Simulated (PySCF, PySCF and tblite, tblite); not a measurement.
# PhCH2CH2F (C8H9F): conformers and averaged spectra, part 3 of 3

PySCF and tblite. Atoms count from 0. The steps go on from the part before.

### Step 14. Shieldings, conformer 2: OPBE/pcSseg-1

Job settings and geometry (Å):

```
{"job": {"xc": "OPBE", "basis": "pcSseg-1", "kind": "nmr", "pop": false}, "charge": 0, "multiplicity": 1}
F      2.512811     1.304445     0.668226
C      2.474019    -0.069364     0.640458
C      1.585589    -0.560275    -0.485835
C      0.132846    -0.208947    -0.311858
C     -0.813136    -1.193235    -0.006971
C     -2.154951    -0.864735     0.181978
C     -2.570956     0.460129     0.071112
C     -1.636741     1.451029    -0.230346
C     -0.297682     1.119893    -0.420742
H      3.505305    -0.438675     0.504628
H      2.098987    -0.424185     1.615662
H      1.970552    -0.144126    -1.431754
H      1.701604    -1.653884    -0.552001
H     -0.494233    -2.236101     0.079729
H     -2.878752    -1.649523     0.415359
H     -3.621851     0.721015     0.217277
H     -1.954191     2.492909    -0.319373
H      0.432019     1.899947    -0.647207
```

Standard output:

```text
coarse grid: 15360 points
cycle   1  E = -409.7531830770  dE =  9.823e-01  |g| = 6.270e-01  |ddm| = 4.068e+00
cycle   2  E = -409.6521345873  dE =  1.010e-01  |g| = 9.714e-01  |ddm| = 1.581e+00
cycle   3  E = -409.8419400088  dE = -1.898e-01  |g| = 1.177e-01  |ddm| = 1.035e+00
cycle   4  E = -409.8443374227  dE = -2.397e-03  |g| = 4.885e-02  |ddm| = 1.366e-01
cycle   5  E = -409.8448005558  dE = -4.631e-04  |g| = 1.906e-02  |ddm| = 6.376e-02
cycle   6  E = -409.8448886856  dE = -8.813e-05  |g| = 8.205e-03  |ddm| = 2.653e-02
cycle   7  E = -409.8449078838  dE = -1.920e-05  |g| = 9.254e-04  |ddm| = 8.975e-03
cycle   8  E = -409.8449080058  dE = -1.220e-07  |g| = 5.660e-04  |ddm| = 1.253e-03
final grid: 149616 points
cycle   9  E = -409.8762498409  dE = -2.039e-04  |g| = 1.542e-02  |ddm| = 8.980e-02
cycle  10  E = -409.8761985812  dE =  5.126e-05  |g| = 2.265e-02  |ddm| = 3.758e-02
cycle  11  E = -409.8762940764  dE = -9.550e-05  |g| = 3.017e-03  |ddm| = 2.282e-02
cycle  12  E = -409.8762961976  dE = -2.121e-06  |g| = 8.188e-04  |ddm| = 3.305e-03
cycle  13  E = -409.8762963223  dE = -1.248e-07  |g| = 4.945e-04  |ddm| = 1.241e-03
cycle  14  E = -409.8762963882  dE = -6.587e-08  |g| = 6.886e-05  |ddm| = 5.427e-04
cycle  15  E = -409.8762963891  dE = -9.520e-10  |g| = 1.985e-05  |ddm| = 7.986e-05
converged SCF energy = -409.8762963891

GIAO shielding tensors (ppm)
atom      isotropic    diamagn.    paramagn.     s11        s22        s33       span
  0 F      400.685     474.786     -74.102    360.149    405.045    436.860     76.711
  1 C      101.368     240.650    -139.281     66.974     86.164    150.966     83.992
  2 C      144.964     246.434    -101.470    129.888    146.141    158.862     28.973
  3 C       50.277     259.775    -209.498    -40.990     18.035    173.787    214.777
  4 C       59.038     249.448    -190.410    -36.505     54.996    158.624    195.130
  5 C       59.410     251.701    -192.291    -41.859     47.250    172.838    214.697
  6 C       60.703     251.550    -190.847    -40.408     47.015    175.502    215.911
  7 C       59.551     252.093    -192.541    -42.186     47.050    173.791    215.977
  8 C       56.512     249.073    -192.561    -42.722     43.976    168.282    211.004
  9 H       26.468      26.253       0.214     21.532     26.944     30.927      9.395
 10 H       26.882      28.414      -1.532     22.136     27.449     31.060      8.924
 11 H       28.005      29.356      -1.351     25.067     26.259     32.689      7.622
 12 H       28.979      30.781      -1.802     24.086     28.968     33.883      9.797
 13 H       24.067      32.899      -8.832     20.607     23.288     28.305      7.698
 14 H       23.830      29.973      -6.143     20.600     24.331     26.558      5.958
 15 H       23.880      29.530      -5.650     20.793     24.518     26.328      5.535
 16 H       23.827      30.305      -6.478     20.570     24.159     26.751      6.180
 17 H       23.610      32.755      -9.145     19.628     22.304     28.898      9.271
```

Run time: 42 s. Hardware: 1 thread of Arm Neoverse V1, shared host; peak memory 0.9 GiB.

Key values: HOMO -6.08 eV, LUMO -1.05 eV; dipole 1.52 D.

### Step 15. Single-point energy, conformer 2: HF/pcseg-1

The job, as its differences from that of step 14:

```diff
@@ -1,2 +1,2 @@
-{"job": {"xc": "OPBE", "basis": "pcSseg-1", "kind": "nmr", "pop": false}, "charge": 0, "multiplicity": 1}
+{"job": {"xc": "HF", "basis": "pcseg-1", "kind": "sp"}, "charge": 0, "multiplicity": 1}
 F      2.512811     1.304445     0.668226
```

Standard output:

```text
final grid: 149616 points
cycle   1  E = -407.3791567885  dE =  2.329e+00  |g| = 6.406e-01  |ddm| = 4.301e+00
cycle   2  E = -407.4884064397  dE = -1.092e-01  |g| = 3.018e-01  |ddm| = 9.524e-01
cycle   3  E = -407.5059860667  dE = -1.758e-02  |g| = 8.880e-02  |ddm| = 3.166e-01
cycle   4  E = -407.5081174877  dE = -2.131e-03  |g| = 1.611e-02  |ddm| = 1.467e-01
cycle   5  E = -407.5081877151  dE = -7.023e-05  |g| = 3.799e-03  |ddm| = 2.367e-02
cycle   6  E = -407.5081930265  dE = -5.311e-06  |g| = 1.435e-03  |ddm| = 6.337e-03
cycle   7  E = -407.5081938186  dE = -7.921e-07  |g| = 5.085e-04  |ddm| = 2.547e-03
cycle   8  E = -407.5081939373  dE = -1.187e-07  |g| = 1.499e-04  |ddm| = 9.400e-04
cycle   9  E = -407.5081939587  dE = -2.139e-08  |g| = 5.363e-05  |ddm| = 4.357e-04
cycle  10  E = -407.5081939626  dE = -3.890e-09  |g| = 2.870e-05  |ddm| = 1.666e-04
cycle  11  E = -407.5081939637  dE = -1.116e-09  |g| = 1.327e-05  |ddm| = 9.831e-05
cycle  12  E = -407.5081939639  dE = -2.244e-10  |g| = 4.436e-06  |ddm| = 5.137e-05
converged SCF energy = -407.5081939639
```

It took 3.6 s on 1 thread of Arm Neoverse V1, shared host; peak memory 0.54 GiB.

This run: HOMO -9.03 eV, LUMO 3.27 eV; dipole 1.94 D.

### Step 16. Boltzmann average: properties at OPBE/pcSseg-1

Job settings and geometry (Å):

```
{"job": {"study": "conf", "smiles": "FCCc1ccccc1", "search": {"seed": 3851, "n_embed": 90, "ff_keep": 18, "window": 3.0, "nmax": 8, "temps": [220, 260, 298.15, 340, 380], "t_ref": 298.15, "order": 0.001, "geom": true}, "level": {"nmr": {"xc": "OPBE", "basis": "pcSseg-1"}, "sp": {"xc": "HF", "basis": "pcseg-1"}, "change": "OPBE/pcSseg-1; energies HF/pcseg-1", "top": 4}, "kind": "conf"}, "charge": 0, "multiplicity": 1}
F      2.512811     1.304445     0.668226
C      2.474019    -0.069364     0.640458
C      1.585589    -0.560275    -0.485835
C      0.132846    -0.208947    -0.311858
C     -0.813136    -1.193235    -0.006971
C     -2.154951    -0.864735     0.181978
C     -2.570956     0.460129     0.071112
C     -1.636741     1.451029    -0.230346
C     -0.297682     1.119893    -0.420742
H      3.505305    -0.438675     0.504628
H      2.098987    -0.424185     1.615662
H      1.970552    -0.144126    -1.431754
H      1.701604    -1.653884    -0.552001
H     -0.494233    -2.236101     0.079729
H     -2.878752    -1.649523     0.415359
H     -3.621851     0.721015     0.217277
H     -1.954191     2.492909    -0.319373
H      0.432019     1.899947    -0.647207
```

Standard output:

```text
conformer  sym    E(xTB)   E(DFT)   G(298.15 K)  weight  dipole/D
    1     Cs      0.000    0.000    0.049   0.4794    2.130
    2     C1      0.588    0.272    0.000   0.5206    1.938

mean shielding (ppm) by class
class atoms           220 K      260 K   298.15 K      340 K      380 K
  0 F  0            394.534    394.828    395.038    395.217    395.353
  1 C  1            100.611    100.647    100.673    100.695    100.712
  2 C  2            144.666     144.68     144.69    144.699    144.705
  3 C  3             51.943     51.863     51.806     51.758     51.721
  4 C  4,8           57.815     57.813     57.812     57.811      57.81
  5 C  5,7           59.178     59.192     59.203     59.212     59.218
  6 C  6             60.643     60.646     60.648     60.649     60.651
  7 H  9,10           26.81     26.803     26.799     26.795     26.792
  8 H  11,12         28.398     28.402     28.406     28.408      28.41
  9 H  13,17         23.886     23.884     23.882     23.881     23.879
 10 H  14,16         23.812     23.813     23.813     23.814     23.814
 11 H  15            23.881     23.881     23.881     23.881      23.88
```

Against the first level, at 298 K (shifts, ppm; largest changes first):

| atoms | WP04/pcSseg-1 in chloroform | OPBE/pcSseg-1 | change |
| --- | --- | --- | --- |
| F0 | -227.3 | -239.1 | -11.8 |
| C3 | 143.9 | 133.3 | -10.6 |
| C4, C8 | 136.0 | 127.3 | -8.7 |
| C6 | 132.9 | 124.5 | -8.4 |
| C5, C7 | 134.2 | 125.9 | -8.3 |
| C1 | 89.1 | 84.5 | -4.6 |
| C2 | 40.6 | 40.4 | -0.2 |
| H14, H16 | 7.23 | 7.42 | +0.18 |
| H15 | 7.18 | 7.35 | +0.16 |
| H13, H17 | 7.20 | 7.35 | +0.14 |

Weights: from PBE0/def2-SVPD in chloroform energies 1: 60 %, 2: 40 %; from HF/pcseg-1 energies 1: 48 %, 2: 52 % (with a dispersion term where the level has one and the same thermal terms, so they don't follow from the SCF energies alone).

### Step 17. Results

The summary covers parts 1 to 3.

| quantity | value |
| --- | --- |
| conformers | 2; the first in weight is no. 1 (Cs), 60 % at 298 K |
| root-mean-square dipole | 2.03 D |
| averaged 13C shifts (WP04/pcSseg-1 in chloroform) | 143.9, 136.0, 134.2, 132.9, 89.1, 40.6 ppm |
| averaged 1H shifts (WP04/pcSseg-1 in chloroform) | 7.23, 7.20, 7.18, 4.35, 2.85 ppm |
| averaged 19F shifts (WP04/pcSseg-1 in chloroform) | -227.3 ppm |

In words: Conformer 1 leads with 60 % at 298 K, and its share goes from 68 % at 220 K to 55 % at 380 K. Among conformers over 5 %, C3 differs by 4.0 ppm, while the average moves by 0.5 ppm from 220 to 380 K. Against 1 measured 19F shift the average misses by 11.3 ppm, the leading conformer alone by 7.2 ppm. Vibration is missing from the shifts, so part of that gap is not the functional's. 
